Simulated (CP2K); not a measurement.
# InCl (SMILES [Cl][In]) at revPBE-D3(BJ)/TZV2P-MOLOPT-PBE-GTH (core potential)

What is the vertical ionisation energy of InCl at revPBE-D3(BJ)/TZV2P-MOLOPT-PBE-GTH (core potential)? 

The results are computed with CP2K 2026.2.

1 further run of the same task is left out (set aside as unsound or not needed).

## Step 1: The structure to begin with

The species is InCl (2 atoms), meant as a singlet with charge 0. As SMILES, `[Cl][In]`. Geometry: relaxed at PBE0-D4/def2-TZVP.

Bond lengths: Cl1–In2 2.414 Å.

## Step 2: The energy at revPBE-D3(BJ)/TZV2P-MOLOPT-PBE-GTH (core potential)

molecule.xyz reads:

```xyz
2

Cl     0.000000     0.000000    -0.013930
In     0.000000     0.000000     2.399590
```

job.inp reads:

```
&GLOBAL
  PROJECT_NAME job
  RUN_TYPE ENERGY
  PRINT_LEVEL MEDIUM
&END GLOBAL

&FORCE_EVAL
  METHOD Quickstep
  &DFT
    BASIS_SET_FILE_NAME BASIS_MOLOPT_UZH
    POTENTIAL_FILE_NAME POTENTIAL_UZH
    CHARGE 0
    MULTIPLICITY 1
    ! Quickstep
    &QS
      METHOD GPW
      EPS_DEFAULT 1.0E-10
    &END QS
    &MGRID
      CUTOFF 400
      REL_CUTOFF 50
      NGRIDS 4
    &END MGRID
    ! isolated system
    &POISSON
      PERIODIC NONE
      POISSON_SOLVER MULTIPOLE
    &END POISSON
    ! self-consistent field
    &SCF
      SCF_GUESS ATOMIC
      EPS_SCF 1.0E-06
      MAX_SCF 40
      &OT ON
        MINIMIZER DIIS
        PRECONDITIONER FULL_ALL
      &END OT
      &OUTER_SCF
        EPS_SCF 1.0E-06
        MAX_SCF 10
      &END OUTER_SCF
    &END SCF
    ! functional
    &XC
      &XC_FUNCTIONAL
        &PBE
          PARAMETRIZATION REVPBE
        &END PBE
      &END XC_FUNCTIONAL
      &VDW_POTENTIAL
        POTENTIAL_TYPE PAIR_POTENTIAL
        &PAIR_POTENTIAL
          TYPE DFTD3(BJ)
          PARAMETER_FILE_NAME dftd3.dat
          REFERENCE_FUNCTIONAL revPBE
          R_CUTOFF 15
        &END PAIR_POTENTIAL
      &END VDW_POTENTIAL
    &END XC
    ! extra output
    &PRINT
      &MOMENTS
        PERIODIC F
        REFERENCE COM
        MAX_MOMENT 1
      &END MOMENTS
      &MO_CUBES
        NLUMO 3
        NHOMO -1
        WRITE_CUBE F
      &END MO_CUBES
      &HIRSHFELD OFF
      &END HIRSHFELD
    &END PRINT
  &END DFT
  ! structure
  &SUBSYS
    &CELL
      ABC [angstrom] 7 7 9.4
      PERIODIC NONE
    &END CELL
    &TOPOLOGY
      COORD_FILE_NAME molecule.xyz
      COORD_FILE_FORMAT XYZ
      &CENTER_COORDINATES
      &END CENTER_COORDINATES
    &END TOPOLOGY
    &KIND Cl
      BASIS_SET TZV2P-MOLOPT-PBE-GTH-q7
      POTENTIAL GTH-PBE-q7
    &END KIND
    &KIND In
      BASIS_SET TZV2P-MOLOPT-PBE-GTH-q13
      POTENTIAL GTH-PBE-q13
    &END KIND
  &END SUBSYS
&END FORCE_EVAL
```

Started as:

```bash
$ OMP_NUM_THREADS=1 cp2k.psmp job.inp > job.out
```

Standard output:

```text
CP2K| version string:                                       CP2K version 2026.2
[...]
 GLOBAL| Method name                                                        CP2K
[...]
 GLOBAL| Run type                                                         ENERGY
[...]
 DFT| Spin restricted Kohn-Sham (RKS) calculation                            RKS
 DFT| Multiplicity                                                             1
[...]
 DFT| Charge                                                                   0
[...]
 FUNCTIONAL| PBE:
[...]
 QS| Method:                                                                 GPW
[...]
 QS| Density cutoff [a.u.]:                                                200.0
[...]
 QS| Relative density cutoff [a.u.]:                                        25.0
[...]
                             - Atoms:                                          2
[...]
                             - Spherical basis functions:                     70
[...]
 Number of electrons:                                                         20
[...]
     1 OT DIIS     0.15E+00    0.6     0.10729624       -70.8762339277 -7.09E+01
[...]
    15 OT DIIS     0.15E+00    0.6     0.00000064       -71.3682992334 -3.89E-11
  *** SCF run converged in    15 steps ***
[...]
  Overlap energy of the core charge distribution:               0.00000000019999
  Self energy of the core charge distribution:               -123.66393649793991
  Core Hamiltonian energy:                                     35.84517202013817
  Hartree energy:                                              26.79346061892373
  Exchange-correlation energy:                                -10.34007368705909
  Dispersion energy:                                           -0.00292168764061
  Total energy:                                               -71.36829923337771
[...]
                     Mulliken Population Analysis
 #  Atom  Element  Kind  Atomic population                           Net charge
       1     Cl       1          7.448460                             -0.448460
       2     In       2         12.551540                              0.448460
 # Total charge                             20.000000                  0.000000
[...]
  Dipole moment [Debye]
    X=  0.8604718E-05 Y= -0.2794417E-05 Z=  0.3349111E+01  Total=      3.3491113
[...]
 HOMO - LUMO gap [eV] :    3.789509
 ENERGY| Total FORCE_EVAL ( QS ) energy [hartree]            -71.368299233377712
[...]
```

It took 11 s on 1 thread of Arm Neoverse V1, shared host; peak memory 0.49 GiB.

## Step 3: The doublet cation, same level

qs.inp reads:

```
&GLOBAL
  PROJECT qs
  RUN_TYPE ENERGY
  PRINT_LEVEL MEDIUM
&END GLOBAL
&FORCE_EVAL
  METHOD Quickstep
  &DFT
    BASIS_SET_FILE_NAME BASIS_MOLOPT_UZH
    POTENTIAL_FILE_NAME POTENTIAL_UZH
    CHARGE 1
    MULTIPLICITY 2
    SPIN_POLARIZED T
    # Quickstep
    &QS
      METHOD GPW
      EPS_DEFAULT 1.0E-10
    &END QS
    &MGRID
      CUTOFF 400
      REL_CUTOFF 50
      NGRIDS 4
    &END MGRID
    &POISSON
      PERIODIC NONE
      POISSON_SOLVER MULTIPOLE
    &END POISSON
    # SCF settings
    &SCF
      SCF_GUESS ATOMIC
      EPS_SCF 1.0E-06
      MAX_SCF 50
      &OT ON
        MINIMIZER DIIS
        PRECONDITIONER FULL_ALL
      &END OT
      &OUTER_SCF
        EPS_SCF 1.0E-06
        MAX_SCF 8
      &END OUTER_SCF
    &END SCF
    &XC
      &XC_FUNCTIONAL
        &PBE
          PARAMETRIZATION REVPBE
        &END PBE
      &END XC_FUNCTIONAL
      &VDW_POTENTIAL
        POTENTIAL_TYPE PAIR_POTENTIAL
        &PAIR_POTENTIAL
          TYPE DFTD3(BJ)
          PARAMETER_FILE_NAME dftd3.dat
          REFERENCE_FUNCTIONAL revPBE
          R_CUTOFF 15
        &END PAIR_POTENTIAL
      &END VDW_POTENTIAL
    &END XC
    &PRINT
      &MOMENTS
        PERIODIC F
        REFERENCE COM
        MAX_MOMENT 1
      &END MOMENTS
      &MO_CUBES
        NLUMO 5
        NHOMO -1
        WRITE_CUBE F
      &END MO_CUBES
      &HIRSHFELD OFF
      &END HIRSHFELD
    &END PRINT
  &END DFT
  &SUBSYS
    # box in angstrom
    &CELL
      ABC [angstrom] 7 7 9.4
      PERIODIC NONE
    &END CELL
    &COORD
      UNIT bohr
      Cl     0.0000000     0.0000000    -0.0263239
      In     0.0000000     0.0000000     4.5345679
    &END COORD
    &TOPOLOGY
      &CENTER_COORDINATES
      &END CENTER_COORDINATES
    &END TOPOLOGY
    &KIND Cl
      BASIS_SET TZV2P-MOLOPT-PBE-GTH-q7
      POTENTIAL GTH-PBE-q7
    &END KIND
    &KIND In
      BASIS_SET TZV2P-MOLOPT-PBE-GTH-q13
      POTENTIAL GTH-PBE-q13
    &END KIND
  &END SUBSYS
&END FORCE_EVAL
```

Started as:

```bash
$ OMP_NUM_THREADS=1 cp2k.psmp -i qs.inp > qs.out 2>&1
```

Standard output:

```text
CP2K| version string:                                       CP2K version 2026.2
[...]
 GLOBAL| Method name                                                        CP2K
[...]
 GLOBAL| Run type                                                         ENERGY
[...]
 DFT| Spin unrestricted (spin-polarized) Kohn-Sham calculation               UKS
 DFT| Multiplicity                                                             2
[...]
 DFT| Charge                                                                   1
[...]
 FUNCTIONAL| PBE:
[...]
 QS| Method:                                                                 GPW
[...]
 QS| Density cutoff [a.u.]:                                                200.0
[...]
 QS| Relative density cutoff [a.u.]:                                        25.0
[...]
                             - Atoms:                                          2
[...]
                             - Spherical basis functions:                     70
[...]
 Number of electrons:                                                         10
[...]
     1 OT DIIS     0.15E+00    1.0     0.06637908       -70.3086615545 -7.03E+01
[...]
    19 OT DIIS     0.15E+00    1.0     0.00000093       -71.0284064772 -6.83E-10
  *** SCF run converged in    19 steps ***
[...]
  Overlap energy of the core charge distribution:               0.00000000019999
  Self energy of the core charge distribution:               -123.66393649793991
  Core Hamiltonian energy:                                     35.65897026261392
  Hartree energy:                                              27.05951744733520
  Exchange-correlation energy:                                -10.08003600172397
  Dispersion energy:                                           -0.00292168764155
  Total energy:                                               -71.02840647715632
[...]
                     Mulliken Population Analysis
 #  Atom  Element  Kind  Atomic population (alpha,beta) Net charge  Spin moment
       1     Cl       1         3.775945     3.312647    -0.088592     0.463298
       2     In       2         6.224055     5.687353     1.088592     0.536702
 # Total charge and spin       10.000000     9.000000     1.000000     1.000000
[...]
  Dipole moment [Debye]
    X= -0.1796671E-04 Y= -0.6293147E-04 Z=  0.2859355E+01  Total=      2.8593553
[...]
 HOMO - LUMO gap [eV] :    0.864374
 ENERGY| Total FORCE_EVAL ( QS ) energy [hartree]            -71.028406477156324
[...]
```

Wall time 23 s (1 thread of Arm Neoverse V1, shared host); peak memory 0.59 GiB.

## Step 4: Summary of results

At revPBE-D3(BJ)/TZV2P-MOLOPT-PBE-GTH (core potential):

```
                                          quantity         value
                        singlet InCl: total energy  -71.36830 Eh
                       singlet InCl: dipole moment        3.35 D
                         singlet InCl: HOMO energy      -6.06 eV
                         singlet InCl: LUMO energy      -2.27 eV
                       singlet InCl: HOMO–LUMO gap       3.79 eV
                   singlet InCl: dispersion energy  -7.67 kJ/mol
                      doublet cation: total energy  -71.02841 Eh
doublet cation: HOMO energy (highest over α and β)     -13.32 eV
 doublet cation: LUMO energy (lowest over α and β)     -12.46 eV
                 doublet cation: dispersion energy  -7.67 kJ/mol
                              doublet cation: ⟨S²⟩         0.755
vertical ionisation energy (to the doublet cation)      9.249 eV
```

The vertical ionisation energy comes to 9.25 eV (892 kJ/mol). −ε(HOMO) before ionisation, 6.06 eV, is 3.19 eV below this ionisation energy.
